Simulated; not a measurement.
# BiClO (PbFCl type type): maximally localised Wannier functions

Aim: build maximally localised Wannier functions for BiClO (PbFCl type type) from several sets of trial orbitals, and check spreads and centres, and how well the models interpolate the bands. Plan: PBE, anion s p, 4×4×2; PBE, anion s p, 6×6×4; PBE, anion p, 4×4×2; r2SCAN, anion s p, 4×4×2; r2SCAN, anion p, 4×4×2 (level, trial orbitals, Wannier mesh).

Method: plane waves, PAW.

2 further runs of the same task are left out: 2 that didn't finish.

## Step 1: The structure to begin with

The structure is tetragonal, space group P4/nmm (No. 129). The conventional cell has a = 3.887 Å, b = 3.887 Å, c = 7.375 Å, α = 90.00°, β = 90.00°, γ = 90.00°. O (site symmetry -4m2) is surrounded by 4 Bi at 2.31 Å. Bi (site symmetry 4mm) is surrounded by 4 O at 2.31 Å and 4 Cl at 3.05 Å. Cl (site symmetry 4mm) has 4 Bi at 3.05 Å as nearest neighbours.

As a file:

```
O Bi Cl
1.0
     3.88675    0.00000    0.00000
     0.00000    3.88675    0.00000
     0.00000    0.00000    7.37514
O Bi Cl
2 2 2
Direct
  0.50000 0.50000 0.00000
  0.00000 0.00000 0.00000
  0.50000 0.00000 0.82998
  0.00000 0.50000 0.17002
  0.50000 0.00000 0.35083
  0.00000 0.50000 0.64917
```

The cell was relaxed beforehand with r2SCAN+rVV10; those runs aren't shown. No run includes spin-orbit coupling, which matters for Bi.

## Step 2: PBE, anion s p, 4×4×2

Input file input.yaml:

```yaml
crystal:
  lattice:
    - [3.88674575, 0.0, 0.0]
    - [0.0, 3.88674575, 0.0]
    - [0.0, 0.0, 7.3751412981]
  atoms:
    - { symbol: O, position: [0.5, 0.5, 0.0] }
    - { symbol: O, position: [0.0, 0.0, 0.0] }
    - { symbol: Bi, position: [0.5, 0.0, 0.8299815301] }
    - { symbol: Bi, position: [0.0, 0.5, 0.1700184699] }
    - { symbol: Cl, position: [0.5, 0.0, 0.3508335501] }
    - { symbol: Cl, position: [0.0, 0.5, 0.6491664499] }
kpoints:
  mp_grid: { grid: [6, 6, 4] }
  band_path:
    path:
      - [[0.0, 0.0, 0.0], [1.997874837876e-51, 0.5, 0.0], [0.5, 0.5, 0.0], [0.0, 0.0, 0.0], [0.0, 0.0, 0.5], [1.997874837876e-51, 0.5, 0.5], [0.5, 0.5, 0.5], [0.0, 0.0, 0.5]]
      - [[1.997874837876e-51, 0.5, 0.0], [1.997874837876e-51, 0.5, 0.5]]
      - [[0.5, 0.5, 0.0], [0.5, 0.5, 0.5]]
    npoints: 10
hamiltonian:
  xc: pbe
scf:
  occupations: { method: fixed }
  n_extra_bands: 6
output:
  forces: false
  stress: false
  eigenvalues: true
  wannier:
    kmesh: [4, 4, 2]
    projections:
      - { species: O, l: s, shell: 2 }
      - { species: O, l: p, shell: 2 }
      - { species: Cl, l: s, shell: 3 }
      - { species: Cl, l: p, shell: 3 }
    minimise: true
    write_hr: true
    conv_tol: 1.0e-08
    max_iter: 3000
```

Command:

```bash
$ dft run input.yaml --threads 4 --pin off --max-ram 5529MiB --backend cpu --events-out ev --progress --plain --runs-dir out
```

Output (excerpt; [...] marks lines left out):

```text
Warning: RAYON_NUM_THREADS=4 ignored (pool sized by the plan → 4); use --threads N
scf.n_extra_bands = 6 over 28 filled bands (N_el = 56.0): the run solves 34 bands
[...]
Pseudopotentials: kind: paw
Pseudopotential: O, paw, valence charge 6, recommended cutoff 420 eV (normal), O.paw
Pseudopotential: Bi, paw, valence charge 15, recommended cutoff 420 eV (normal), Bi.paw
Pseudopotential: Cl, paw, valence charge 7, recommended cutoff 420 eV (normal), Cl.paw
Functional definition: PBE
[...]
Crystal: 6 atoms, lattice volume = 111.415 Å³
Basis set: ecut = 420 eV, 2185 PW (Γ)
Bands: 34, of which v1, the nominal top of the filled ones, is band 28 counted from 1 (27 counted from 0)
Symmetry: 16 space group operations
Space group: P4/nmm (ITA 129), of the structure as read, at distance tolerance 4.8e-5 Å
k-points: 30 of 144
[...]
SCF iter   1: F=—  HF=-28089.411140 eV  |F-HF|=—  |Δ(HF+E_count)|=         —  Δρ=1.40e-3  dr2=1.40e-3  ethr=1.77e-3  ⟨swp⟩=5.0  Hψ=3873  notcnv=0  defer=114
[...]
SCF iter   6: F=-28089.411736 eV  HF=-28089.411736 eV  |F-HF|=2.57e-8  |Δ(HF+E_count)|=   6.26e-7  Δρ=5.56e-6  dr2=2.39e-8  ethr=1.79e-10  ⟨swp⟩=9.0  Hψ=4178  notcnv=0
[...]
NSCF: frozen V_eff on 93 k-points
NSCF: frozen V_eff on 15 k-points
the Wannier pass solved 15 of the 32 points of its mesh, and has the states at the others by symmetry: states obtained by the crystal's operations at points that were solved too leave a residual of 2.02e-13 eV (read by the count's bands and the next), within 1.67e-5 eV
SCF converged after 6 iterations
Free energy (F): -28089.411736 eV
[...]
E sigma→0 (E₀):  -28089.411736 eV
Fermi energy:    7.826418 eV
[...]
--- Band table (eV; the first three rows and the last of 30) ---
[...]
Wannier search: line search 1 of at most 3000: gauge-dependent spread (as the search counts it) 5.6559894 Å², largest recent change 2.8e-1 Å² and fall left 1.1e-3 Å² against conv_tol 1.0e-8 Å², 0 stops escaped
WARN: <dir> 64 periodic images of 64 elements of H(R) lie 4.88e-4 to 1.95e-3 Å beyond their element's nearest image, near the 9.77e-4 Å window within which an element is shared among its images; whether they share it moves the interpolated H(k) by 1.2e-2 eV (Frobenius norm, root mean [...]
```

Run time: 9.2 s. Hardware: 4 threads of Arm Neoverse N1, shared host; peak memory 0.5 GiB.

wannier.win, as written (k points left out):

```
! dft wannier90 interface
! projections by site (counted from 0) and shell: 0 2S, 1 2S, 0 2P, 1 2P, 4 3S, 5 3S, 4 3P, 5 3P
! states of the run's bands (counted from 1): 11-14, 17-28
! their least projectability: 0.4781
num_bands = 16
num_wann  = 16
num_iter  = 2000
conv_tol = 1e-8
conv_window = 5
guiding_centres = true
write_hr = true

begin unit_cell_cart
Ang
  3.88674575  0.0  0.0
  0.0  3.88674575  0.0
  0.0  0.0  7.3751412981
end unit_cell_cart

begin atoms_frac
O  0.5  0.5  0.0
O  0.0  0.0  0.0
Bi  0.5  0.0  0.8299815301
Bi  0.0  0.5  0.1700184699
Cl  0.5  0.0  0.3508335501
Cl  0.0  0.5  0.6491664499
end atoms_frac

mp_grid = 4 4 2
```

wannier.win names the bands that the functions span: 11-14, 17-28 (counted from 1; 28 are filled).

The head of wannier.spreads.toml:

```toml
omega_i_ang2 = 21.79971966544332
omega_d_ang2 = 0.031264307177918275
omega_od_ang2 = 2.5858268548219843
omega_total_ang2 = 24.41681082744322
least_projectability = 0.478123909591522
b_vectors_match_mmn = true
n_iter = 41
converged = true
rejected_fitted_steps = 1
```

The functions (centres in Å, on-site energies from the top of the filled bands):

| n | x | y | z | spread (Å²) | on-site (eV) | nearest atoms | distance (Å) |
| --- | --- | --- | --- | --- | --- | --- | --- |
| 1 | 1.533 | 1.943 | 0.311 | 1.640 | -6.027 | O1 | 0.52 |
| 2 | -0.411 | 0.000 | -0.311 | 1.640 | -6.027 | O2 | 0.52 |
| 3 | 1.943 | 2.354 | -0.311 | 1.639 | -6.029 | O1 | 0.51 |
| 4 | 2.354 | 1.943 | 0.311 | 1.640 | -6.028 | O1 | 0.51 |
| 5 | 1.943 | 1.533 | -0.311 | 1.640 | -6.026 | O1 | 0.52 |
| 6 | 0.000 | -0.411 | 0.311 | 1.640 | -6.026 | O2 | 0.52 |
| 7 | 0.411 | 0.000 | -0.311 | 1.640 | -6.028 | O2 | 0.51 |
| 8 | 0.000 | 0.410 | 0.311 | 1.639 | -6.029 | O2 | 0.51 |
| 9 | 1.944 | 0.002 | 3.015 | 1.316 | -4.981 | Cl5 | 0.43 |
| 10 | 0.001 | 1.945 | 4.360 | 1.316 | -4.981 | Cl6 | 0.43 |
| 11 | 1.555 | 0.187 | 2.341 | 1.442 | -4.427 | Cl5 | 0.50 |
| 12 | 2.304 | 0.236 | 2.339 | 1.439 | -4.451 | Cl5 | 0.50 |
| 13 | 1.969 | -0.430 | 2.347 | 1.453 | -4.357 | Cl5 | 0.49 |
| 14 | 0.349 | 2.197 | 5.036 | 1.438 | -4.458 | Cl6 | 0.50 |
| 15 | -0.397 | 2.111 | 5.033 | 1.444 | -4.416 | Cl6 | 0.50 |
| 16 | 0.046 | 1.515 | 5.028 | 1.452 | -4.361 | Cl6 | 0.49 |

The largest hoppings ⟨m, 0|H|n, R⟩, one of each Hermitian pair (signs follow the phases of the functions):

| m | n | R | distance (Å) | t (eV) |
| --- | --- | --- | --- | --- |
| 7 | 8 | 0 0 0 | 0.85 | -3.649 |
| 3 | 4 | 0 0 0 | 0.85 | 3.649 |
| 1 | 3 | 0 0 0 | 0.85 | 3.649 |
| 2 | 8 | 0 0 0 | 0.85 | -3.649 |
| 6 | 7 | 0 0 0 | 0.85 | -3.647 |
| 4 | 5 | 0 0 0 | 0.85 | 3.647 |
| 1 | 5 | 0 0 0 | 0.85 | 3.646 |
| 2 | 6 | 0 0 0 | 0.85 | -3.646 |

Interpolated bands at the corners of the path, eV from the top of the filled bands (the lowest 8 left out):

| point | e9 | e10 | e11 | e12 | e13 | e14 | e15 | e16 |
| --- | --- | --- | --- | --- | --- | --- | --- | --- |
| Γ | -1.54 | -1.54 | -1.45 | -1.45 | -1.09 | -1.09 | -0.95 | -0.78 |
| X | -2.56 | -2.56 | -1.06 | -1.06 | -0.93 | -0.93 | -0.09 | -0.09 |
| M | -3.18 | -3.18 | -0.97 | -0.97 | -0.75 | -0.75 | -0.68 | -0.68 |
| Γ | -1.54 | -1.54 | -1.45 | -1.45 | -1.09 | -1.09 | -0.95 | -0.78 |
| Z | -1.95 | -1.67 | -1.30 | -1.30 | -0.83 | -0.83 | -0.41 | -0.40 |
| R | -3.04 | -3.04 | -1.08 | -1.08 | -0.73 | -0.73 | -0.08 | -0.08 |
| A | -2.32 | -2.32 | -1.78 | -1.78 | -1.40 | -1.40 | -0.68 | -0.68 |
| Z | -1.95 | -1.67 | -1.30 | -1.30 | -0.83 | -0.83 | -0.41 | -0.40 |
| X | -2.56 | -2.56 | -1.06 | -1.06 | -0.93 | -0.93 | -0.09 | -0.09 |
| R | -3.04 | -3.04 | -1.08 | -1.08 | -0.73 | -0.73 | -0.08 | -0.08 |
| M | -3.18 | -3.18 | -0.97 | -0.97 | -0.75 | -0.75 | -0.68 | -0.68 |
| A | -2.32 | -2.32 | -1.78 | -1.78 | -1.40 | -1.40 | -0.68 | -0.68 |

Along the path each interpolated band stays within 0.00, 0.00, 0.00, 0.00, 0.01, 0.02, 0.03, 0.05, 0.04, 0.03, 0.03, 0.04 and so on, 0.05 at most for the rest, eV of the nearest computed level, from the lowest band up.

## Step 3: PBE, anion s p, 6×6×4

input.yaml, as its differences from that of step 2:

```diff
@@ -30,3 +30,3 @@
   wannier:
-    kmesh: [4, 4, 2]
+    kmesh: [6, 6, 4]
     projections:
```

Command:

```bash
$ dft run input.yaml --threads 4 --pin off --max-ram 5529MiB --backend cpu --events-out ev --progress --plain --runs-dir out
```

Output (excerpt; [...] marks lines left out):

```text
Warning: RAYON_NUM_THREADS=4 ignored (pool sized by the plan → 4); use --threads N
scf.n_extra_bands = 6 over 28 filled bands (N_el = 56.0): the run solves 34 bands
[...]
[... 5 set-up lines as earlier in the session ...]
[...]
Crystal: 6 atoms, lattice volume = 111.415 Å³
Basis set: ecut = 420 eV, 2185 PW (Γ)
Bands: 34, of which v1, the nominal top of the filled ones, is band 28 counted from 1 (27 counted from 0)
[... 2 set-up lines as earlier in the session ...]
k-points: 30 of 144
[...]
SCF iter   1: F=—  HF=-28089.411140 eV  |F-HF|=—  |Δ(HF+E_count)|=         —  Δρ=1.40e-3  dr2=1.40e-3  ethr=1.77e-3  ⟨swp⟩=5.0  Hψ=3873  notcnv=0  defer=114
[...]
SCF iter   6: F=-28089.411736 eV  HF=-28089.411736 eV  |F-HF|=2.57e-8  |Δ(HF+E_count)|=   6.26e-7  Δρ=5.56e-6  dr2=2.39e-8  ethr=1.79e-10  ⟨swp⟩=9.0  Hψ=4178  notcnv=0
[...]
NSCF: frozen V_eff on 93 k-points
NSCF: frozen V_eff on 34 k-points
the Wannier pass solved 34 of the 144 points of its mesh, and has the states at the others by symmetry: states obtained by the crystal's operations at points that were solved too leave a residual of 2.86e-13 eV (read by the count's bands and the next), within 6.67e-6 eV
SCF converged after 6 iterations
Free energy (F): -28089.411736 eV
[...]
E sigma→0 (E₀):  -28089.411736 eV
Fermi energy:    7.826418 eV
[...]
--- Band table (eV; the first three rows and the last of 30) ---
[...]
Wannier search: line search 1 of at most 3000: gauge-dependent spread (as the search counts it) 5.9097710 Å², largest recent change 3.5e-1 Å² and fall left 6.7e-4 Å² against conv_tol 1.0e-8 Å², 0 stops escaped
WARN: <dir> 264 periodic images of 264 elements of H(R) lie 4.88e-4 to 1.95e-3 Å beyond their element's nearest image, near the 9.77e-4 Å window within which an element is shared among its images; whether they share it moves the interpolated H(k) by 1.6e-3 eV (Frobenius norm, root mean [...]
```

Wall time 14 s (4 threads of Arm Neoverse N1, shared host); peak memory 0.52 GiB.

wannier.win names the bands that the functions span: 11-14, 17-28 (counted from 1; 28 are filled).

The head of wannier.spreads.toml:

```toml
omega_i_ang2 = 23.344932704389635
omega_d_ang2 = 0.033991110032659394
omega_od_ang2 = 2.527168278813832
omega_total_ang2 = 25.906092093236126
least_projectability = 0.47812390983908204
b_vectors_match_mmn = true
n_iter = 46
converged = true
rejected_fitted_steps = 2
```

The functions (centres in Å, on-site energies from the top of the filled bands):

| n | x | y | z | spread (Å²) | on-site (eV) | nearest atoms | distance (Å) |
| --- | --- | --- | --- | --- | --- | --- | --- |
| 1 | 2.362 | 1.943 | 0.315 | 1.743 | -6.029 | O1 | 0.52 |
| 2 | 0.000 | 0.419 | 0.315 | 1.743 | -6.027 | O2 | 0.52 |
| 3 | 1.943 | 1.525 | -0.315 | 1.743 | -6.029 | O1 | 0.52 |
| 4 | 1.525 | 1.943 | 0.315 | 1.743 | -6.027 | O1 | 0.52 |
| 5 | 1.943 | 2.362 | -0.315 | 1.743 | -6.027 | O1 | 0.52 |
| 6 | 0.418 | 0.000 | -0.315 | 1.743 | -6.029 | O2 | 0.52 |
| 7 | -0.419 | 0.000 | -0.315 | 1.743 | -6.027 | O2 | 0.52 |
| 8 | 0.000 | -0.418 | 0.315 | 1.743 | -6.029 | O2 | 0.52 |
| 9 | 1.944 | 0.000 | 3.010 | 1.389 | -5.082 | Cl5 | 0.42 |
| 10 | 0.001 | 1.943 | 4.365 | 1.389 | -5.082 | Cl6 | 0.42 |
| 11 | 2.202 | -0.338 | 2.337 | 1.527 | -4.399 | Cl5 | 0.49 |
| 12 | 1.521 | -0.055 | 2.340 | 1.534 | -4.356 | Cl5 | 0.49 |
| 13 | 2.104 | 0.394 | 2.339 | 1.531 | -4.377 | Cl5 | 0.49 |
| 14 | 0.159 | 2.338 | 5.036 | 1.531 | -4.377 | Cl6 | 0.49 |
| 15 | -0.422 | 1.887 | 5.035 | 1.534 | -4.356 | Cl6 | 0.49 |
| 16 | 0.260 | 1.606 | 5.038 | 1.527 | -4.399 | Cl6 | 0.49 |

Along the path each interpolated band stays within 0.00, 0.00, 0.00, 0.00, 0.00, 0.00, 0.00, 0.01, 0.01, 0.01, 0.01, 0.00 and so on, 0.01 at most for the rest, eV of the nearest computed level, from the lowest band up.

(Continued in part 2 of 2.)
